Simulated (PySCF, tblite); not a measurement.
# C₂H₁₁ClGe₃O₃Si, a small molecule taken as a stand-in for a surface group (germania 3-ring): infrared bands, NMR shifts and electronic excitations, part 2 of 2

tblite 0.8.0 and PySCF 2.14.0. Atoms count from 0, parts from 1.

## (6) NMR shieldings: BLYP/6-31G*

Job settings and geometry (Å):

```
{"job": {"kind": "nmr", "xc": "BLYP", "basis": "6-31G*", "pop": false}, "charge": 0, "multiplicity": 1}
O      1.676302    -0.247381     1.526334
Ge     2.568296    -1.059842     0.290458
O      2.244321    -0.280203    -1.240811
Ge     1.598187     1.309763    -1.563152
O      0.863652     1.918835    -0.127236
Ge     0.417600     1.019432     1.363958
Si    -1.622108    -0.102756     0.836204
C     -1.198652    -1.866371     0.233338
C     -2.546185     0.896181    -0.502636
Cl    -2.716357    -0.181863     2.537538
H      2.043853    -2.463828     0.132886
H      4.029474    -0.923457     0.612336
H      2.719551     2.235136    -1.935854
H      0.537478     1.087048    -2.614894
H      0.867846     2.011188     2.445114
H     -2.080130    -2.436245    -0.048619
H     -0.537009    -1.818528    -0.630978
H     -0.678499    -2.419143     1.014530
H     -3.449082     0.392482    -0.836385
H     -1.906559     1.054935    -1.368329
H     -2.831980     1.874617    -0.123802
```

Method: GIAO BLYP/6-31G* NMR shielding, non-relativistic, gas phase.

Log:

```text
coarse grid: 88072 points
cycle   1  E = -7287.8509406332  dE = -2.157e-01  |g| = 1.976e+00  |ddm| = 4.785e+00
cycle   2  E = -7282.3781025346  dE =  5.473e+00  |g| = 5.058e+00  |ddm| = 9.024e+00
cycle   3  E = -7288.3486253427  dE = -5.971e+00  |g| = 8.561e-01  |ddm| = 8.527e+00
cycle   4  E = -7288.5118280044  dE = -1.632e-01  |g| = 2.976e-01  |ddm| = 1.424e+00
cycle   5  E = -7288.5243295752  dE = -1.250e-02  |g| = 1.247e-01  |ddm| = 3.412e-01
cycle   6  E = -7288.5278595831  dE = -3.530e-03  |g| = 6.114e-02  |ddm| = 1.861e-01
cycle   7  E = -7288.5285238208  dE = -6.642e-04  |g| = 2.036e-02  |ddm| = 6.854e-02
cycle   8  E = -7288.5286163402  dE = -9.252e-05  |g| = 5.111e-03  |ddm| = 2.327e-02
cycle   9  E = -7288.5286205587  dE = -4.219e-06  |g| = 1.207e-03  |ddm| = 4.290e-03
final grid: 177920 points
cycle  10  E = -7288.5287244889  dE =  1.060e-06  |g| = 2.832e-03  |ddm| = 5.744e-03
cycle  11  E = -7288.5287150821  dE =  9.407e-06  |g| = 7.397e-03  |ddm| = 9.522e-03
cycle  12  E = -7288.5287260871  dE = -1.101e-05  |g| = 6.042e-04  |ddm| = 6.842e-03
cycle  13  E = -7288.5287261772  dE = -9.005e-08  |g| = 1.279e-04  |ddm| = 7.738e-04
cycle  14  E = -7288.5287261803  dE = -3.067e-09  |g| = 3.234e-05  |ddm| = 1.314e-04
cycle  15  E = -7288.5287261805  dE = -2.401e-10  |g| = 5.957e-06  |ddm| = 3.871e-05
converged SCF energy = -7288.5287261805

GIAO shielding tensors (ppm)
atom      isotropic    diamagn.    paramagn.     s11        s22        s33       span
  0 O      236.101     387.390    -151.289    154.684    213.940    339.679    184.995
  1 Ge    1470.524    2761.249   -1290.725   1423.805   1461.423   1526.344    102.539
  2 O      252.093     388.885    -136.791    176.033    216.348    363.898    187.865
  3 Ge    1469.960    2762.006   -1292.046   1424.143   1458.177   1527.560    103.416
  4 O      230.400     387.108    -156.708    152.872    206.849    331.480    178.609
  5 Ge    1457.630    2763.888   -1306.258   1404.781   1458.508   1509.601    104.819
  6 Si     365.765     880.767    -515.002    320.633    380.762    395.900     75.267
  7 C      181.648     253.378     -71.730    172.144    182.102    190.698     18.553
  8 C      182.284     251.019     -68.736    171.309    182.616    192.927     21.619
  9 Cl     956.172    1147.179    -191.006    923.052    963.309    982.157     59.105
 10 H       26.183      31.312      -5.129     19.103     21.867     37.578     18.474
 11 H       26.025      28.617      -2.592     19.122     19.650     39.304     20.182
 12 H       26.058      29.019      -2.961     19.049     19.688     39.438     20.389
 13 H       26.155      32.061      -5.905     19.376     21.499     37.590     18.214
 14 H       25.334      28.622      -3.288     18.891     19.277     37.834     18.942
 15 H       31.831      30.787       1.044     27.782     29.345     38.366     10.584
 16 H       31.691      35.611      -3.920     27.283     31.005     36.783      9.500
 17 H       31.538      32.523      -0.985     27.902     30.434     36.279      8.377
 18 H       31.936      29.919       2.017     28.105     29.361     38.341     10.236
 19 H       31.862      33.579      -1.717     26.721     31.675     37.191     10.470
 20 H       31.901      30.257       1.645     28.533     29.496     37.675      9.142
```

Wall time 5 min (1 thread of Intel Xeon at 2.50GHz, shared host); peak memory 1.3 GiB.

In short: δ C7 6.6, C8 6.0, O4 89.1, O0 83.4, H14 7.12, H11 6.43 ppm.

## (7) Nuclear shieldings: BHandHLYP/6-31G

Settings changed since step 6:

```diff
@@ -1,2 +1,2 @@
-{"job": {"kind": "nmr", "xc": "BLYP", "basis": "6-31G*", "pop": false}, "charge": 0, "multiplicity": 1}
+{"job": {"kind": "nmr", "xc": "BHandHLYP", "basis": "6-31G", "pop": false, "scf": {"aux": "def2-universal-jkfit", "conv": 1e-06}}, "charge": 0, "multiplicity": 1}
 O      1.676302    -0.247381     1.526334
```

Method: GIAO BHandHLYP/6-31G NMR shielding, non-relativistic, gas phase.

Log:

```text
final grid: 177920 points
cycle   1  E = -7287.6360586447  dE = -3.358e-01  |g| = 1.238e+00  |ddm| = 4.559e+00
cycle   2  E = -7287.4447223896  dE =  1.913e-01  |g| = 1.615e+00  |ddm| = 2.883e+00
cycle   3  E = -7287.9576698518  dE = -5.129e-01  |g| = 8.513e-02  |ddm| = 1.753e+00
cycle   4  E = -7287.9592086717  dE = -1.539e-03  |g| = 4.753e-02  |ddm| = 1.795e-01
cycle   5  E = -7287.9597240427  dE = -5.154e-04  |g| = 1.481e-02  |ddm| = 5.703e-02
cycle   6  E = -7287.9597689039  dE = -4.486e-05  |g| = 2.758e-03  |ddm| = 1.591e-02
cycle   7  E = -7287.9597709586  dE = -2.055e-06  |g| = 6.269e-04  |ddm| = 4.357e-03
cycle   8  E = -7287.9597710791  dE = -1.205e-07  |g| = 2.107e-04  |ddm| = 1.264e-03
converged SCF energy = -7287.9597710791

GIAO shielding tensors (ppm)
atom      isotropic    diamagn.    paramagn.     s11        s22        s33       span
  0 O      284.561     403.261    -118.701    189.654    263.132    400.896    211.243
  1 Ge    1691.049    2745.862   -1054.813   1655.704   1686.670   1730.774     75.070
  2 O      299.492     403.972    -104.480    215.236    262.741    420.500    205.265
  3 Ge    1692.221    2746.880   -1054.659   1657.679   1685.123   1733.860     76.181
  4 O      280.330     403.102    -122.773    191.456    256.102    393.431    201.976
  5 Ge    1665.410    2748.302   -1082.892   1613.695   1655.221   1727.313    113.619
  6 Si     413.125     878.430    -465.306    366.612    427.119    445.643     79.030
  7 C      196.411     255.758     -59.347    185.814    198.366    205.054     19.240
  8 C      197.000     253.844     -56.844    185.208    198.865    206.927     21.718
  9 Cl    1043.698    1148.044    -104.346   1007.000   1034.039   1090.054     83.054
 10 H       27.237      29.704      -2.467     20.241     23.010     38.460     18.219
 11 H       27.135      29.113      -1.978     19.963     20.920     40.522     20.559
 12 H       27.154      29.409      -2.255     19.860     20.967     40.634     20.773
 13 H       27.264      30.169      -2.905     20.520     22.740     38.534     18.014
 14 H       26.195      28.813      -2.618     19.864     19.972     38.750     18.886
 15 H       32.520      31.186       1.334     27.385     29.535     40.639     13.254
 16 H       32.687      33.888      -1.201     27.291     31.838     38.930     11.639
 17 H       32.396      32.095       0.301     27.935     30.694     38.558     10.624
 18 H       32.636      30.626       2.010     27.711     29.588     40.610     12.899
 19 H       32.742      32.592       0.150     26.311     32.462     39.453     13.142
 20 H       32.704      30.804       1.900     28.361     29.722     40.028     11.667
```

Run time: 2 min. Hardware: 1 thread of Intel Xeon at 2.50GHz, shared host; peak memory 1.1 GiB.

In short: δ C7 5.2, C8 4.6, O4 42.0, O0 37.7, H14 7.11, H11 6.17 ppm.

## (8) Comparing the runs: NMR shifts

Shifts (ppm) of some atoms, chosen among heavy atoms and hydrogens apart, with basis size and wall time:

| run | C8 | H11 | H12 | O4 | O0 | O2 | Si6 | functions | time |
| --- | --- | --- | --- | --- | --- | --- | --- | --- | --- |
| PBE0/pcSseg-1 | 6.6 | 5.70 | 5.63 | 81.2 | 76.7 | 64.8 | 23.3 | 311 | 5.5 min |
| BLYP/6-31G* | 6.0 | 6.43 | 6.40 | 89.1 | 83.4 | 67.4 | 36.5 | 224 | 5 min |
| BHandHLYP/6-31G | 4.6 | 6.17 | 6.15 | 42.0 | 37.7 | 22.8 | 42.9 | 174 | 2 min |

## (9) Outcome

The summary covers parts 1 to 2.

| quantity | value |
| --- | --- |
| strongest single infrared mode (GFN2-xTB) | 1957 cm⁻¹ |
| ¹³C shifts against TMS (PBE0/pcSseg-1) | 6.9, 6.6 ppm |
| ¹H shifts against TMS (PBE0/pcSseg-1) | 6.63, 5.70, 5.64, 5.63, 5.63, 1.06, 0.94, 0.82, 0.80, 0.77, 0.75 ppm |
| ¹⁷O shifts against H2O (PBE0/pcSseg-1) | 81.2, 76.7, 64.8 ppm |
| ⁷³Ge shifts against GeMe4 (PBE0/pcSseg-1) | 8, -1, -3 ppm |
| ²⁹Si shifts against TMS (PBE0/pcSseg-1) | 23.3 ppm |
| ³⁵Cl shifts against HCl (PBE0/pcSseg-1) | -10 ppm |
| lowest singlet (wB97X-D/def2-SVP) | 6.19 eV (200 nm), f = 0.054 |
| brightest single state of those computed | state 4, 7.40 eV, f = 0.104 |
| lowest triplet | 5.46 eV |
| range of the shift of O4 | 42.0 to 89.1 ppm |

What this shows: No mode is imaginary at GFN2-xTB; the softest lies at 12 cm⁻¹. The lowest singlet, at 6.19 eV, is HOMO→LUMO 0.92 and is bright; of the 6 states computed, the strongest absorption comes from state 4 at 7.40 eV. The lowest triplet lies 0.74 eV below the lowest singlet (triplets in Tamm-Dancoff, singlets in full TDDFT). The basis of wB97X-D/def2-SVP has no diffuse functions, so Rydberg states are missing and the high states are unreliable. Among the atoms with a shift in every run: Across the 3 runs the shift of O4 moves most, between 42.0 (BHandHLYP/6-31G) and 89.1 ppm (BLYP/6-31G*). Spin-orbit coupling is left out, which matters for shieldings and couplings at and beside the heavy atoms. A capped cluster stands for the solid here, so long-range fields and strain are missing, and bands or shifts of the capping hydrogens have no counterpart in it.
